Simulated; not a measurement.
**Li2GeSeO6 (element-swapped structure): how the settings move a single-point run**

Aim: see which settings change the result for Li2GeSeO6 (element-swapped structure), by how much, and at what cost.

Program: an electronic-structure code. Level of theory: reference: DFT PBE, plane waves, PAW, scalar-relativistic, no spin polarisation. These are calculated values, not measurements.

## Step 1: The system as given

The structure is trigonal, space group R3 (No. 146). Conventional cell: a = 4.878 Å, b = 4.878 Å, c = 13.995 Å, α = 90.00°, β = 90.00°, γ = 120.00°. Around Li (site symmetry 3) lie 6 O at 2.00 to 2.29 Å. Around Ge (site symmetry 3) lie 6 O at 1.83 to 1.89 Å. Se (site symmetry 3) has 6 O at 1.86 to 1.90 Å as nearest neighbours. O (site symmetry 1) has 1 Se at 1.86 Å and 1 Ge at 1.89 Å and 2 Li at 1.98 to 2.29 Å as nearest neighbours.

Coordinates:

```
CELL_PARAMETERS angstrom
2.43876 4.22406 0.00000
-2.43876 4.22406 0.00000
0.00000 -2.81604 4.66502
ATOMIC_POSITIONS crystal
Li 0.30167 0.30167 0.90501
Li 0.03233 0.03233 0.09699
Ge 0.50701 0.50701 0.52103
Se 0.82695 0.82695 0.48085
O 0.87300 0.61700 0.72500
O 0.23500 0.87300 0.72500
O 0.61700 0.23500 0.72500
O 0.10300 0.45500 0.27500
O 0.71700 0.10300 0.27500
O 0.45500 0.71700 0.27500
```

## Step 2: The reference run

input.yaml reads:

```yaml
crystal:
  lattice:
    - [2.438765, 4.224062, 0.0]
    - [-2.438765, 4.224062, 0.0]
    - [0.0, -2.816041, 4.665021]
  atoms:
    - { symbol: Li, position: [0.30167, 0.30167, 0.90501] }
    - { symbol: Li, position: [0.03233, 0.03233, 0.09699] }
    - { symbol: Ge, position: [0.50701, 0.50701, 0.52103] }
    - { symbol: Se, position: [0.82695, 0.82695, 0.48085] }
    - { symbol: O, position: [0.873, 0.617, 0.725] }
    - { symbol: O, position: [0.235, 0.873, 0.725] }
    - { symbol: O, position: [0.617, 0.235, 0.725] }
    - { symbol: O, position: [0.103, 0.455, 0.275] }
    - { symbol: O, position: [0.717, 0.103, 0.275] }
    - { symbol: O, position: [0.455, 0.717, 0.275] }
  symmetry: { tolerance: 0.0003 }
kpoints:
  mp_grid: { grid: [5, 5, 5], shift: [0, 0, 0] }
magnetization:
  spin_polarized: false
scf:
  occupations: { method: tetrahedron }
hamiltonian:
  pseudopotentials: { kind: paw }
  xc: pbe
basis:
  ecutwfc: 420
output:
  forces: true
  stress: true
  eigenvalues: true
```

Launch:

```bash
> dft run input.yaml --threads 1 --pin off --max-ram 2560MiB --backend cpu --events-out ev --progress --plain --runs-dir out
```

Standard output, shortened:

```text
Warning: output.forces, output.stress, relax.cell or npt_langevin: where a Kohn–Sham band that disperses or a degenerate level is filled in part under the method tetrahedron, the forces or the stress that this run publishes need not agree with its energy (scf.occupations.method in the [...]
Warning: crystal.lattice misses the space group found at crystal.symmetry.tolerance 3.0e-4 in a digit that the deck types, which is why this is a warning: making the lattice exact moves one of its numbers by a whole unit of that number's last typed decimal, or more. The operation that it [...]
Warning: RAYON_NUM_THREADS=1 ignored (pool sized by the plan → 1); use --threads N
[...]
Pseudopotentials: kind: paw
Pseudopotential: Li, paw, valence charge 3, recommended cutoff 420 eV (normal), Li.paw
Pseudopotential: Ge, paw, valence charge 14, recommended cutoff 420 eV (normal), Ge.paw
Pseudopotential: Se, paw, valence charge 16, recommended cutoff 420 eV (normal), Se.paw
Pseudopotential: O, paw, valence charge 6, recommended cutoff 420 eV (normal), O.paw
Functional definition: PBE
[...]
Crystal: 10 atoms, lattice volume = 96.113 Å³
Basis set: ecut = 420 eV, 1881 PW (Γ), exchange–correlation on 72×72×80 points (8 copies of the dense FFT grid, shifted against one another)
Bands: 46, of which v1, the nominal top of the filled ones, is band 36 counted from 1 (35 counted from 0)
Symmetry: 3 space group operations
Space group: R3 (ITA 146), of the structure as read, at distance tolerance 1.4e-3 Å
k-points: 23 of 125 (time reversal used)
[...]
SCF iter   1: F=—  HF=-13576.781777 eV  |F-HF|=—  |Δ(HF+E_count)|=         —  Δρ=3.33e-3  dr2=5.49e-3  ethr=1.77e-3  ⟨swp⟩=6.3  Hψ=4472  notcnv=0  defer=8
[...]
SCF iter   7: F=-13576.782395 eV  HF=-13576.782395 eV  |F-HF|=3.97e-8  |Δ(HF+E_count)|=   2.76e-7  Δρ=7.26e-6  dr2=4.89e-8  ethr=1.39e-10  ⟨swp⟩=7.4  Hψ=4325  notcnv=0
[...]
SCF converged after 7 iterations
Stability not checked: this state was not tested for a lower state beside it, because cold or Methfessel-Paxton smearing, or corrected tetrahedra, fill the levels in a way that the test cannot read (fill_not_monotonic; see scf.lower_state_search)
Free energy (F): -13576.782395 eV
[...]
E sigma→0 (E₀):  -13576.782395 eV
Fermi energy:    6.383496 eV
[...]
--- Forces (eV/Å), atoms counted from 1 ---
  atom   1  Li     0.00000000    -0.00000000    -0.12631107
  atom   2  Li     0.00000000    -0.00000000    -0.09753574
  atom   3  Ge     0.00000000    -0.00000000    -0.03671269
  atom   4  Se    -0.00000000     0.00000001     0.35135331
  atom   5  O      0.14903941     1.66420535     0.08869338
  atom   6  O     -1.51576381    -0.70303075     0.08869347
  atom   7  O      1.36672440    -0.96117459     0.08869348
  atom   8  O     -1.26069017    -0.62335358    -0.11895639
[...]
--- Stress (GPa, compression-positive) ---
        3.827320      -0.000001       0.000000
        0.000001       3.827320       0.000000
       -0.000000       0.000000       5.542736
  P = ⅓ Tr σ = 4.3991 GPa (43.991 kbar)
--- Band table (eV; the first three rows and the last of 23) ---
[...]
```

Wall time 17 s (1 thread of Arm Neoverse N1, shared host); peak memory 0.37 GiB.

## Step 3: Changing settings: eigensolver.kind davidson, basis.precision f64

Edit input.yaml of step 2 so:

```diff
@@ -23,2 +23,3 @@
   occupations: { method: tetrahedron }
+  eigensolver: { kind: davidson }
 hamiltonian:
@@ -28,2 +29,3 @@
   ecutwfc: 420
+  precision: f64
 output:
```

Launch:

```bash
> dft run input.yaml --threads 1 --pin off --max-ram 2560MiB --backend cpu --events-out ev --progress --plain --runs-dir out
```

Standard output, shortened:

```text
Warning: output.forces, output.stress, relax.cell or npt_langevin: where a Kohn–Sham band that disperses or a degenerate level is filled in part under the method tetrahedron, the forces or the stress that this run publishes need not agree with its energy (scf.occupations.method in the [...]
Warning: crystal.lattice misses the space group found at crystal.symmetry.tolerance 3.0e-4 in a digit that the deck types, which is why this is a warning: making the lattice exact moves one of its numbers by a whole unit of that number's last typed decimal, or more. The operation that it [...]
Warning: RAYON_NUM_THREADS=1 ignored (pool sized by the plan → 1); use --threads N
[...]
[... 6 set-up lines as earlier in the session ...]
[...]
SCF iter   7: F=-13576.782395 eV  HF=-13576.782395 eV  |F-HF|=6.66e-9  |Δ(HF+E_count)|=   7.11e-8  Δρ=1.14e-5  dr2=9.83e-8  ethr=6.69e-10  ⟨swp⟩=3.4  Hψ=2975  notcnv=0
[...]
SCF converged after 7 iterations
Stability not checked: this state was not tested for a lower state beside it, because cold or Methfessel-Paxton smearing, or corrected tetrahedra, fill the levels in a way that the test cannot read (fill_not_monotonic; see scf.lower_state_search)
Free energy (F): -13576.782395 eV
[...]
E sigma→0 (E₀):  -13576.782395 eV
Fermi energy:    6.383479 eV
[...]
--- Forces (eV/Å), atoms counted from 1 ---
  atom   1  Li     0.00000000    -0.00000000    -0.12631989
  atom   2  Li     0.00000000    -0.00000000    -0.09753448
  atom   3  Ge     0.00000000    -0.00000000    -0.03671905
  atom   4  Se    -0.00000000     0.00000001     0.35134942
  atom   5  O      0.14902931     1.66421060     0.08868693
  atom   6  O     -1.51576331    -0.70304213     0.08868701
  atom   7  O      1.36673400    -0.96116846     0.08868702
  atom   8  O     -1.26074531    -0.62335031    -0.11893108
[...]
--- Stress (GPa, compression-positive) ---
        3.827210      -0.000002       0.000000
        0.000002       3.827210       0.000000
       -0.000000       0.000000       5.542767
  P = ⅓ Tr σ = 4.3991 GPa (43.991 kbar)
--- Band table (eV; the first three rows and the last of 23) ---
[...]
```

Wall time 30 s (1 thread of Arm Neoverse N1, shared host); peak memory 0.37 GiB.

Energy and cycle count are those of the reference, so the change (solver and arithmetic precision) left the result and the number of cycles as they were. Cost: 30 s against 17 s.

## Step 4: Changing settings: n_extra_bands 1

Edit input.yaml of step 2 so:

```diff
@@ -23,2 +23,3 @@
   occupations: { method: tetrahedron }
+  n_extra_bands: 1
 hamiltonian:
```

Launch:

```bash
> dft run input.yaml --threads 1 --pin off --max-ram 2560MiB --backend cpu --events-out ev --progress --plain --runs-dir out
```

Standard output, shortened:

```text
Warning: output.forces, output.stress, relax.cell or npt_langevin: where a Kohn–Sham band that disperses or a degenerate level is filled in part under the method tetrahedron, the forces or the stress that this run publishes need not agree with its energy (scf.occupations.method in the [...]
Warning: crystal.lattice misses the space group found at crystal.symmetry.tolerance 3.0e-4 in a digit that the deck types, which is why this is a warning: making the lattice exact moves one of its numbers by a whole unit of that number's last typed decimal, or more. The operation that it [...]
Warning: RAYON_NUM_THREADS=1 ignored (pool sized by the plan → 1); use --threads N
scf.n_extra_bands = 1 over 36 filled bands (N_el = 72.0): the run solves 37 bands
[...]
[... 6 set-up lines as earlier in the session ...]
[...]
SCF iter   7: F=-13576.782395 eV  HF=-13576.782395 eV  |F-HF|=4.13e-8  |Δ(HF+E_count)|=   3.29e-7  Δρ=1.02e-5  dr2=8.85e-8  ethr=1.39e-10  ⟨swp⟩=4.9  Hψ=3265  notcnv=0
[...]
SCF converged after 7 iterations
Stability not checked: this state was not tested for a lower state beside it, because cold or Methfessel-Paxton smearing, or corrected tetrahedra, fill the levels in a way that the test cannot read (fill_not_monotonic; see scf.lower_state_search)
Free energy (F): -13576.782395 eV
[...]
E sigma→0 (E₀):  -13576.782395 eV
Fermi energy:    6.383519 eV
[...]
--- Forces (eV/Å), atoms counted from 1 ---
  atom   1  Li     0.00000000    -0.00000000    -0.12622975
  atom   2  Li     0.00000000    -0.00000000    -0.09750400
  atom   3  Ge     0.00000000    -0.00000000    -0.03675047
  atom   4  Se    -0.00000000     0.00000001     0.35148278
  atom   5  O      0.14905985     1.66418728     0.08872187
  atom   6  O     -1.51575839    -0.70300402     0.08872196
  atom   7  O      1.36669854    -0.96118325     0.08872197
  atom   8  O     -1.26067099    -0.62334812    -0.11899655
[...]
--- Stress (GPa, compression-positive) ---
        3.827383      -0.000002       0.000000
        0.000002       3.827383       0.000000
       -0.000000       0.000000       5.542743
  P = ⅓ Tr σ = 4.3992 GPa (43.992 kbar)
--- Band table (eV; the first three rows and the last of 23) ---
[...]
```

It took 15 s on 1 thread of Arm Neoverse N1, shared host; peak memory 0.36 GiB.

Energy and cycle count are those of the reference, so the change (band count) left the result and the number of cycles as they were.

## Step 5: Changing settings: symmetry.detect false, mp_grid.shift [0.5, 0.5, 0.5], tolerance left out

Edit input.yaml of step 2 so:

```diff
@@ -16,5 +16,5 @@
     - { symbol: O, position: [0.455, 0.717, 0.275] }
-  symmetry: { tolerance: 0.0003 }
+  symmetry: { detect: false }
 kpoints:
-  mp_grid: { grid: [5, 5, 5], shift: [0, 0, 0] }
+  mp_grid: { grid: [5, 5, 5], shift: [0.5, 0.5, 0.5] }
 magnetization:
@@ -32 +32,5 @@
   eigenvalues: true
+  write_density: true
+  write_potential: true
+  elf: true
+  volumetric_format: npy
```

Launch:

```bash
> dft run input.yaml --threads 1 --pin off --max-ram 2560MiB --backend cpu --events-out ev --progress --plain --runs-dir out
```

Standard output, shortened:

```text
Warning: output.forces, output.stress, relax.cell or npt_langevin: where a Kohn–Sham band that disperses or a degenerate level is filled in part under the method tetrahedron, the forces or the stress that this run publishes need not agree with its energy (scf.occupations.method in the [...]
Warning: RAYON_NUM_THREADS=1 ignored (pool sized by the plan → 1); use --threads N
[...]
[... 6 set-up lines as earlier in the session ...]
[...]
Crystal: 10 atoms, lattice volume = 96.113 Å³
Basis set: ecut = 420 eV, 1881 PW (Γ), exchange–correlation on 72×72×80 points (8 copies of the dense FFT grid, shifted against one another)
[...]
SCF converged after 7 iterations
Stability not checked: this state was not tested for a lower state beside it, because cold or Methfessel-Paxton smearing, or corrected tetrahedra, fill the levels in a way that the test cannot read (fill_not_monotonic; see scf.lower_state_search)
Free energy (F): -13576.782416 eV
[...]
E sigma→0 (E₀):  -13576.782416 eV
Fermi energy:    6.398058 eV
[...]
--- Forces (eV/Å), atoms counted from 1 ---
  atom   1  Li    -0.00001626     0.00000681    -0.12626315
  atom   2  Li     0.00001698    -0.00000289    -0.09758262
  atom   3  Ge    -0.00000976    -0.00001327    -0.03674649
  atom   4  Se    -0.00000853    -0.00000644     0.35138025
  atom   5  O      0.14905099     1.66411848     0.08880349
  atom   6  O     -1.51566826    -0.70298126     0.08872643
  atom   7  O      1.36670283    -0.96118443     0.08873385
  atom   8  O     -1.26063386    -0.62328411    -0.11903550
[...]
--- Stress (GPa, compression-positive) ---
        3.827101       0.000067      -0.000038
        0.000070       3.823414       0.000487
       -0.000034       0.000486       5.542908
  P = ⅓ Tr σ = 4.3978 GPa (43.978 kbar)
--- Band table (eV; the first three rows and the last of 63) ---
[...]
```

Wall time 52 s (1 thread of Arm Neoverse N1, shared host); peak memory 0.47 GiB.

Changing the use of symmetry and k-point mesh moves the energy by 0.0 meV/atom, and the gap on the mesh goes from 2.32 to 2.42 eV. The energy is not variational in the mesh, so the sign tells nothing. A gap read on a mesh depends on which points the mesh holds, and a coarse mesh shifts the density too.

(Part 1 of 2 ends here.)
